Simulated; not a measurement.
**interstitial O in Si: molecular dynamics**

Aim: see whether the interstitial stays in its void or moves on. The start is relaxed first. Runs: 150 steps of 1 fs under a Nosé-Hoover thermostat at 600 K; 100 steps of 1 fs under a Langevin thermostat at 840 K. The host cell (diamond) has 16 atoms; the extra atom is the last.

Method: DFT PBE, plane waves, PAW, scalar-relativistic, collinear spin.

## Step 1: The starting structure

The cell holds 17 atoms (OSi16): a = 7.679 Å, b = 7.679 Å, c = 7.679 Å, α = 60.00°, β = 60.00°, γ = 60.00°.

Coordinates:

```
Si O
1.0
     0.00000    5.43000    5.43000
     5.43000    0.00000    5.43000
     5.43000    5.43000    0.00000
Si O
16 1
Cartesian
  0.0000 0.0000 0.0000
  1.3575 1.3575 1.3575
  2.7150 2.7150 0.0000
  4.0725 4.0725 1.3575
  2.7150 0.0000 2.7150
  4.0725 1.3575 4.0725
  5.4300 2.7150 2.7150
  6.7875 4.0725 4.0725
  0.0000 2.7150 2.7150
  1.3575 4.0725 4.0725
  2.7150 5.4300 2.7150
  4.0725 6.7875 4.0725
  2.7150 2.7150 5.4300
  4.0725 4.0725 6.7875
  5.4300 5.4300 5.4300
  6.7875 6.7875 6.7875
  6.8175 6.8130 4.1124
```

## Step 2: Relaxing the start

File input.yaml:

```yaml
accuracy: low
crystal:
  lattice:
    - [0.0, 5.43, 5.43]
    - [5.43, 0.0, 5.43]
    - [5.43, 5.43, 0.0]
  atoms:
    - { symbol: Si, position: [0.0, 0.0, 0.0] }
    - { symbol: Si, position: [0.125, 0.125, 0.125] }
    - { symbol: Si, position: [0.0, 0.0, 0.5] }
    - { symbol: Si, position: [0.125, 0.125, 0.625] }
    - { symbol: Si, position: [0.0, 0.5, 0.0] }
    - { symbol: Si, position: [0.125, 0.625, 0.125] }
    - { symbol: Si, position: [0.0, 0.5, 0.5] }
    - { symbol: Si, position: [0.125, 0.625, 0.625] }
    - { symbol: Si, position: [0.5, 0.0, 0.0] }
    - { symbol: Si, position: [0.625, 0.125, 0.125] }
    - { symbol: Si, position: [0.5, 0.0, 0.5] }
    - { symbol: Si, position: [0.625, 0.125, 0.625] }
    - { symbol: Si, position: [0.5, 0.5, 0.0] }
    - { symbol: Si, position: [0.625, 0.625, 0.125] }
    - { symbol: Si, position: [0.5, 0.5, 0.5] }
    - { symbol: Si, position: [0.625, 0.625, 0.625] }
    - { symbol: O, position: [0.378266, 0.3790878, 0.8764332], spin: 1.0 }
magnetization:
  spin_polarized: true
basis:
  ecutwfc: 420.0
kpoints:
  mp_grid: { grid: [2, 2, 2] }
hamiltonian:
  xc: pbe
  pseudopotentials: { kind: paw, paw: { folder: soft_1 } }
scf:
  occupations: { method: fermi_dirac, width: 0.05 }
  lower_state_search: "off"
relax:
  f_tol: 0.08
  max_steps: 25
  adjacent_minimum: "off"
```

On the command line:

```bash
> dft run input.yaml --threads 1 --pin off --max-ram 3072MiB --backend cpu --events-out ev --progress --plain --runs-dir out
```

What it wrote (excerpt; [...] marks lines left out):

```text
Warning: RAYON_NUM_THREADS=1 ignored (pool sized by the plan → 1); use --threads N
[...]
Pseudopotentials: kind: paw
Pseudopotential: Si, paw, valence charge 4, recommended cutoff 420 eV (normal), <dir>
Pseudopotential: O, paw, valence charge 6, recommended cutoff 420 eV (normal), <dir>
Functional definition: PBE
[...]
Crystal: 17 atoms, lattice volume = 320.206 Å³
Basis set: ecut = 420 eV, 6231 PW (Γ), exchange–correlation on 108×108×108 points (8 copies of the dense FFT grid, shifted against one another)
Bands: 53, of which v1, the nominal top of the filled ones, is band 35 counted from 1 (34 counted from 0)
Symmetry: 1 space group operations
Space group: P1 (ITA 1), of the structure as read, at distance tolerance 6.8e-5 Å
Magnetic group: BNS 1.1 (UNI 1), of the structure as read, at distance tolerance 6.8e-5 Å
k-points: 8
[...]
WARN: the starting moments were not kept: the SCF closed with an absolute magnetisation of 2.3e-4 μB, where they sum to 1 μB in size (1 site). That is at most 0.1 of that sum. Measured as dr2_m measures the in/out step, that magnetisation stands 8.7e-9 eV from none, at or under the [...]
relax step   4: F+E_penalty+E_count = -10736.02368833 eV  Δ(F+E_penalty+E_count) = -2.438e-1 eV  max|allowed force component| = 9.842e-1 eV/Å  Δτ_max = 0.1021 Å  (7 SCF iters, dr2 threshold 1.00e-4 eV, accepted)
[...]
relax step   5: F+E_penalty+E_count = -10736.23090101 eV  Δ(F+E_penalty+E_count) = -2.072e-1 eV  max|allowed force component| = 1.445e0 eV/Å  Δτ_max = 0.1954 Å  (7 SCF iters, dr2 threshold 1.00e-4 eV, accepted)
[...]
spin=Collinear: Kerker preconditioning applied to the charge; magnetization (m = ρ↑ − ρ↓) channel mixes plain (no charge-response kernel on spin).
```

## Step 3: The log goes on: start relaxed

The log, continued:

```text
the starting moments were not kept: the SCF closed with an absolute magnetisation of 2.4e-4 μB, where they sum to 1 μB in size (1 site). That is at most 0.1 of that sum. Measured as dr2_m measures the in/out step, that magnetisation stands 5.3e-9 eV from none, at or under the dr2_threshold of 1.0e-4 eV: it is no larger than a step whose dr2_m would equal this threshold.
relax step   6: F+E_penalty+E_count = -10736.40965405 eV  Δ(F+E_penalty+E_count) = -1.788e-1 eV  max|allowed force component| = 7.913e-1 eV/Å  Δτ_max = 0.1541 Å  (7 SCF iters, dr2 threshold 1.00e-4 eV, accepted)
preconditioner: auto → Resta (q_TF=auto, 2.118 Å⁻¹)  ε∞=5.5  [insulator: Δε(μ)=0.153 eV  Ē_g=8.064 eV  σ=0.050 eV  W_gap=0.64  n_scr=58 (ndim 8)  ℏωp=17.1 eV  f_vac=0.000  D(μ)=1.99/eV (n_scr^D=8)  ε∞_Penn≈5.5]
spin=Collinear: Resta preconditioning applied to the charge; magnetization (m = ρ↑ − ρ↓) channel mixes plain (no charge-response kernel on spin).
the starting moments were not kept: the SCF closed with an absolute magnetisation of 4.7e-4 μB, where they sum to 1 μB in size (1 site). That is at most 0.1 of that sum. Measured as dr2_m measures the in/out step, that magnetisation stands 1.7e-8 eV from none, at or under the dr2_threshold of 1.0e-4 eV: it is no larger than a step whose dr2_m would equal this threshold.
relax step   7: F+E_penalty+E_count = -10736.60466173 eV  Δ(F+E_penalty+E_count) = -1.950e-1 eV  max|allowed force component| = 6.606e-1 eV/Å  Δτ_max = 0.1952 Å  (7 SCF iters, dr2 threshold 1.00e-4 eV, accepted)
preconditioner: auto → Resta (q_TF=auto, 2.118 Å⁻¹)  ε∞=5.5  [insulator: Δε(μ)=0.184 eV  Ē_g=8.097 eV  σ=0.050 eV  W_gap=0.72  n_scr=58 (ndim 8)  ℏωp=17.1 eV  f_vac=0.000  D(μ)=1.61/eV (n_scr^D=0)  ε∞_Penn≈5.5]
spin=Collinear: Resta preconditioning applied to the charge; magnetization (m = ρ↑ − ρ↓) channel mixes plain (no charge-response kernel on spin).
the starting moments were not kept: the SCF closed with an absolute magnetisation of 1.4e-4 μB, where they sum to 1 μB in size (1 site). That is at most 0.1 of that sum. Measured as dr2_m measures the in/out step, that magnetisation stands 1.1e-9 eV from none, at or under the dr2_threshold of 1.0e-4 eV: it is no larger than a step whose dr2_m would equal this threshold.
relax step   8: F+E_penalty+E_count = -10736.86422295 eV  Δ(F+E_penalty+E_count) = -2.596e-1 eV  max|allowed force component| = 1.177e0 eV/Å  Δτ_max = 0.1962 Å  (7 SCF iters, dr2 threshold 1.00e-4 eV, accepted)
preconditioner: auto → Resta (q_TF=auto, 2.118 Å⁻¹)  ε∞=5.4  [insulator: Δε(μ)=0.203 eV  Ē_g=8.138 eV  σ=0.050 eV  W_gap=0.77  n_scr=58 (ndim 8)  ℏωp=17.1 eV  f_vac=0.000  D(μ)=1.63/eV (n_scr^D=0)  ε∞_Penn≈5.4]
spin=Collinear: Resta preconditioning applied to the charge; magnetization (m = ρ↑ − ρ↓) channel mixes plain (no charge-response kernel on spin).
the starting moments were not kept: the SCF closed with an absolute magnetisation of 1.6e-4 μB, where they sum to 1 μB in size (1 site). That is at most 0.1 of that sum. Measured as dr2_m measures the in/out step, that magnetisation stands 1.8e-9 eV from none, at or under the dr2_threshold of 1.0e-4 eV: it is no larger than a step whose dr2_m would equal this threshold.
relax step   9: F+E_penalty+E_count = -10737.13128933 eV  Δ(F+E_penalty+E_count) = -2.671e-1 eV  max|allowed force component| = 9.959e-1 eV/Å  Δτ_max = 0.1949 Å  (7 SCF iters, dr2 threshold 1.00e-4 eV, accepted)
preconditioner: auto → Resta (q_TF=auto, 2.118 Å⁻¹)  ε∞=5.4  [insulator: Δε(μ)=0.346 eV  Ē_g=8.175 eV  σ=0.050 eV  W_gap=0.94  n_scr=58 (ndim 8)  ℏωp=17.1 eV  f_vac=0.000  D(μ)=0.34/eV (n_scr^D=0)  ε∞_Penn≈5.4]
spin=Collinear: Resta preconditioning applied to the charge; magnetization (m = ρ↑ − ρ↓) channel mixes plain (no charge-response kernel on spin).
the starting moments were not kept: the SCF closed with an absolute magnetisation of 1.0e-4 μB, where they sum to 1 μB in size (1 site). That is at most 0.1 of that sum. Measured as dr2_m measures the in/out step, that magnetisation stands 7.8e-10 eV from none, at or under the dr2_threshold of 1.0e-4 eV: it is no larger than a step whose dr2_m would equal this threshold.
relax step  10: F+E_penalty+E_count = -10737.54376134 eV  Δ(F+E_penalty+E_count) = -4.125e-1 eV  max|allowed force component| = 1.361e0 eV/Å  Δτ_max = 0.2000 Å  (7 SCF iters, dr2 threshold 1.00e-4 eV, accepted)
preconditioner: auto → Resta (q_TF=auto, 2.118 Å⁻¹)  ε∞=5.4  [insulator: Δε(μ)=0.468 eV  Ē_g=8.194 eV  σ=0.050 eV  W_gap=0.98  n_scr=58 (ndim 8)  ℏωp=17.1 eV  f_vac=0.000  D(μ)=0.11/eV (n_scr^D=0)  ε∞_Penn≈5.4]
spin=Collinear: Resta preconditioning applied to the charge; magnetization (m = ρ↑ − ρ↓) channel mixes plain (no charge-response kernel on spin).
the starting moments were not kept: the SCF closed with an absolute magnetisation of 3.5e-5 μB, where they sum to 1 μB in size (1 site). That is at most 0.1 of that sum. Measured as dr2_m measures the in/out step, that magnetisation stands 8.5e-11 eV from none, at or under the dr2_threshold of 1.0e-4 eV: it is no larger than a step whose dr2_m would equal this threshold.
relax step  11: F+E_penalty+E_count = -10738.12415893 eV  Δ(F+E_penalty+E_count) = -5.804e-1 eV  max|allowed force component| = 1.520e0 eV/Å  Δτ_max = 0.1943 Å  (7 SCF iters, dr2 threshold 1.00e-4 eV, accepted)
preconditioner: auto → Resta (q_TF=auto, 2.118 Å⁻¹)  ε∞=5.3  [insulator: Δε(μ)=0.417 eV  Ē_g=8.211 eV  σ=0.050 eV  W_gap=0.97  n_scr=58 (ndim 8)  ℏωp=17.1 eV  f_vac=0.000  D(μ)=0.17/eV (n_scr^D=0)  ε∞_Penn≈5.3]
spin=Collinear: Resta preconditioning applied to the charge; magnetization (m = ρ↑ − ρ↓) channel mixes plain (no charge-response kernel on spin).
the starting moments were not kept: the SCF closed with an absolute magnetisation of 2.3e-5 μB, where they sum to 1 μB in size (1 site). That is at most 0.1 of that sum. Measured as dr2_m measures the in/out step, that magnetisation stands 8.4e-11 eV from none, at or under the dr2_threshold of 1.0e-4 eV: it is no larger than a step whose dr2_m would equal this threshold.
relax step  12: F+E_penalty+E_count = -10738.56592299 eV  Δ(F+E_penalty+E_count) = -4.418e-1 eV  max|allowed force component| = 9.300e-1 eV/Å  Δτ_max = 0.1967 Å  (7 SCF iters, dr2 threshold 1.00e-4 eV, accepted)
preconditioner: auto → Resta (q_TF=auto, 2.118 Å⁻¹)  ε∞=5.4  [insulator: Δε(μ)=0.400 eV  Ē_g=8.183 eV  σ=0.050 eV  W_gap=0.96  n_scr=58 (ndim 8)  ℏωp=17.1 eV  f_vac=0.000  D(μ)=0.22/eV (n_scr^D=0)  ε∞_Penn≈5.4]
spin=Collinear: Resta preconditioning applied to the charge; magnetization (m = ρ↑ − ρ↓) channel mixes plain (no charge-response kernel on spin).
the starting moments were not kept: the SCF closed with an absolute magnetisation of 2.1e-4 μB, where they sum to 1 μB in size (1 site). That is at most 0.1 of that sum. Measured as dr2_m measures the in/out step, that magnetisation stands 3.6e-9 eV from none, at or under the dr2_threshold of 1.0e-4 eV: it is no larger than a step whose dr2_m would equal this threshold.
relax step  13: F+E_penalty+E_count = -10738.67557182 eV  Δ(F+E_penalty+E_count) = -1.096e-1 eV  max|allowed force component| = 2.152e0 eV/Å  Δτ_max = 0.1948 Å  (5 SCF iters, dr2 threshold 1.00e-4 eV, accepted)
preconditioner: auto → Resta (q_TF=auto, 2.118 Å⁻¹)  ε∞=5.4  [insulator: Δε(μ)=0.484 eV  Ē_g=8.175 eV  σ=0.050 eV  W_gap=0.98  n_scr=58 (ndim 8)  ℏωp=17.1 eV  f_vac=0.000  D(μ)=0.10/eV (n_scr^D=0)  ε∞_Penn≈5.4]
spin=Collinear: Resta preconditioning applied to the charge; magnetization (m = ρ↑ − ρ↓) channel mixes plain (no charge-response kernel on spin).
the starting moments were not kept: the SCF closed with an absolute magnetisation of 6.9e-5 μB, where they sum to 1 μB in size (1 site). That is at most 0.1 of that sum. Measured as dr2_m measures the in/out step, that magnetisation stands 5.2e-10 eV from none, at or under the dr2_threshold of 1.0e-4 eV: it is no larger than a step whose dr2_m would equal this threshold.
relax step  14: F+E_penalty+E_count = -10738.84989140 eV  Δ(F+E_penalty+E_count) = -1.743e-1 eV  max|allowed force component| = 4.169e-1 eV/Å  Δτ_max = 0.2000 Å  (7 SCF iters, dr2 threshold 1.00e-4 eV, accepted)
preconditioner: auto → Resta (q_TF=auto, 2.118 Å⁻¹)  ε∞=5.4  [insulator: Δε(μ)=0.500 eV  Ē_g=8.160 eV  σ=0.050 eV  W_gap=0.99  n_scr=58 (ndim 8)  ℏωp=17.1 eV  f_vac=0.000  D(μ)=0.09/eV (n_scr^D=0)  ε∞_Penn≈5.4]
spin=Collinear: Resta preconditioning applied to the charge; magnetization (m = ρ↑ − ρ↓) channel mixes plain (no charge-response kernel on spin).
the starting moments were not kept: the SCF closed with an absolute magnetisation of 3.9e-5 μB, where they sum to 1 μB in size (1 site). That is at most 0.1 of that sum. Measured as dr2_m measures the in/out step, that magnetisation stands 9.4e-11 eV from none, at or under the dr2_threshold of 1.1e-5 eV: it is no larger than a step whose dr2_m would equal this threshold.
relax step  15: F+E_penalty+E_count = -10738.86344231 eV  Δ(F+E_penalty+E_count) = -1.355e-2 eV  max|allowed force component| = 1.844e-1 eV/Å  Δτ_max = 0.1836 Å  (7 SCF iters, dr2 threshold 1.09e-5 eV, accepted)
preconditioner: auto → Resta (q_TF=auto, 2.118 Å⁻¹)  ε∞=5.4  [insulator: Δε(μ)=0.495 eV  Ē_g=8.173 eV  σ=0.050 eV  W_gap=0.99  n_scr=58 (ndim 8)  ℏωp=17.1 eV  f_vac=0.000  D(μ)=0.09/eV (n_scr^D=0)  ε∞_Penn≈5.4]
spin=Collinear: Resta preconditioning applied to the charge; magnetization (m = ρ↑ − ρ↓) channel mixes plain (no charge-response kernel on spin).
the starting moments were not kept: the SCF closed with an absolute magnetisation of 3.1e-6 μB, where they sum to 1 μB in size (1 site). That is at most 0.1 of that sum. Measured as dr2_m measures the in/out step, that magnetisation stands 5.9e-13 eV from none, at or under the dr2_threshold of 1.0e-7 eV: it is no larger than a step whose dr2_m would equal this threshold.
relax step  16: F+E_penalty+E_count = -10738.87037881 eV  Δ(F+E_penalty+E_count) = -6.936e-3 eV  max|allowed force component| = 2.033e-2 eV/Å  Δτ_max = 0.0682 Å  (8 SCF iters, accepted)
Magnetization: -0.0000 μB (35.0000 up, 35.0000 down)
Absolute magnetization: 0.0000 μB (∫|ρ↑−ρ↓|, with the PAW one-centre terms)
Spin contamination: 0.0000 ħ² per cell (⟨S²⟩ above its minimum at these occupations)
Per-site moments (μB) at R_I (Å): [(-1.5108454684503522e-8, 0.9664838874095587), (-1.5137047290720024e-9, 0.9686309424553426), (1.8918686255985433e-9, 0.9686309424553426), (4.7636484172079194e-9, 0.9689635877991017), (1.0277860095536645e-8, 0.9696935941892473), (2.351156354676784e-8, 0.9603542824175297), (2.7606992781727175e-8, 0.9558552850658905), (-1.2321264533327488e-9, 0.9697169905791951), (8.70357104324048e-10, 0.9686920339049839), (6.311053277557377e-8, 0.9553822626384755), (-5.363790582660416e-8, 0.9547723120528383), (5.299858742391278e-9, 0.9663576834602038), (9.473497933991627e-9, 0.6858598188759604), (-3.7425295828019285e-8, 0.9558707273560165), (5.286202401670884e-8, 0.9599218803088349), (-6.0738726062975306e-9, 0.6865699306008952), (-2.6483553785332973e-7, 0.6858598188759604)]
Free energy (F): -10738.870379 eV
[...]
Harris-Foulkes:  -10738.870379 eV  (|F-HF|=4.53e-10)
Internal energy: -10738.868994 eV  (E = F + TS)
E sigma→0 (E₀):  -10738.869687 eV
Entropy (-TS):   -0.001384 eV (-0.081 meV/atom)
Fermi energy:    6.605546 eV
--- Per-component energies (eV) ---
  E_band       = 65.908294
  E_kinetic    = 831.194788
  E_local      = -990.766556  (includes V_loc(G=0)·N_el)
  E_nonlocal   = 417.851048
  E_hartree    = 368.207469
  E_xc         = -976.938172
  E_vxc        = -858.143801  (∫ρ·V_xc dr)
  E_paw        = -8349.569405  (= ΣΔE_a)
  E_vpaw       = -70.643520  (= ΣTr[D̂ρ^β])
  E_aug_tail   = 0.001388  (compensation charges beyond the density's cutoff)
  E_ewald      = -2038.849554
  E_smearing   = -0.001384  (= −TS)
  E_closure    = -0.000000  (closes the sum)
  Σ components = -10738.870379   (vs F -10738.870379, Δ=0.00e0)
--- Forces (eV/Å), atoms counted from 1 ---
  atom   1  Si     0.00228894     0.01682397     0.00360069
  atom   2  Si    -0.00003929    -0.01026957    -0.00659414
  atom   3  Si     0.00228201     0.00307397    -0.00592434
  atom   4  Si     0.00725687    -0.01627932     0.00308581
  atom   5  Si     0.01075907    -0.00080282    -0.00749621
  atom   6  Si    -0.00014053    -0.00161672     0.00318628
  atom   7  Si     0.01062688     0.00550172     0.00202973
  atom   8  Si    -0.01680586    -0.01097979    -0.00412853
  atom   9  Si    -0.00448429    -0.01024290     0.00293090
  atom  10  Si     0.01584911     0.00347148     0.00003220
  atom  11  Si     0.00511975     0.00293617     0.00484611
  atom  12  Si    -0.00397513     0.01611725     0.00270640
  atom  13  Si    -0.01368685     0.01401358     0.01693605
  atom  14  Si    -0.00837673     0.00219454    -0.00242639
  atom  15  Si     0.01286185    -0.02023437    -0.00250258
  atom  16  Si    -0.02032992     0.01164333    -0.00382609
  atom  17  O      0.00078810    -0.00534675    -0.00645785
  max |Σ_I F_I| component: 6.03e-6 eV/Å
--- Relaxed structure (16 steps of the walk, 16 accepted, 0 SCFs on fresh bases) ---
  F+E_penalty+E_count = -10738.87037881 eV   max|allowed force component| = 2.033e-2 eV/Å
  atoms:
    - { symbol: Si, position: [0.0006773197653425211, -0.022820896189581396, 0.01927031744454275] }
    - { symbol: Si, position: [0.12636924068563665, 0.11595629686095145, 0.12911379250190252] }
    - { symbol: Si, position: [0.004990018881979867, -0.014716548653816771, 0.503573331579253] }
    - { symbol: Si, position: [0.1281175346148234, 0.0960604564512701, 0.643868733640195] }
    - { symbol: Si, position: [0.0043310928963183615, 0.4908550022564526, 0.005009195043131548] }
    - { symbol: Si, position: [0.0866270272571999, 0.604105350152508, 0.1842672911783984] }
    - { symbol: Si, position: [-0.023803035624896912, 0.4695625526984045, 0.555877933883533] }
    - { symbol: Si, position: [0.13347780656111452, 0.6103842890682819, 0.6293929431617034] }
    - { symbol: Si, position: [0.5004360261384012, 0.004932900968987353, -0.012086930034024612] }
    - { symbol: Si, position: [0.627400854559645, 0.11365601785699747, 0.1280413596457451] }
    - { symbol: Si, position: [0.5039457864258468, -0.007134524997250702, 0.49742067536017964] }
    - { symbol: Si, position: [0.630838023213798, 0.1244933815095074, 0.6123850985433177] }
    - { symbol: Si, position: [0.4577178473868758, 0.4786813255286988, 0.05109204079647295] }
    - { symbol: Si, position: [0.6327388540838199, 0.6312664489024205, 0.08034292275547894] }
    - { symbol: Si, position: [0.5088494996635688, 0.4974140367320327, 0.4516331641395376] }
    - { symbol: Si, position: [0.6201694419536906, 0.6271377264652266, 0.5815037342110592] }
    - { symbol: O, position: [0.4353826615368362, 0.5592539843889106, 0.8157275961495747] }
```

Wall time 4.5 min (1 thread of Arm Neoverse V1, shared host); peak memory 0.67 GiB.

Step by step:

| step | energy from step 1 (eV/cell) | largest force component (eV/Å) |
| --- | --- | --- |
| 1 | 0.0000 | 0.4251 |
| 2 | -0.0756 | 0.3554 |
| 3 | -0.3677 | 0.9782 |
| 4 | -0.6115 | 0.9842 |
| 5 | -0.8187 | 1.4446 |
| 6 | -0.9974 | 0.7913 |
| 7 | -1.1924 | 0.6606 |
| 8 | -1.4520 | 1.1765 |
| 9 | -1.7191 | 0.9959 |
| 10 | -2.1315 | 1.3609 |
| 11 | -2.7119 | 1.5202 |
| 12 | -3.1537 | 0.9300 |
| 13 | -3.2633 | 2.1518 |
| 14 | -3.4377 | 0.4169 |
| 15 | -3.4512 | 0.1844 |
| 16 | -3.4582 | 0.0203 |

Step 1 is the start.

The atom that moved most is O17, by 1.44 Å.

(Part 1 of 3 ends here.)
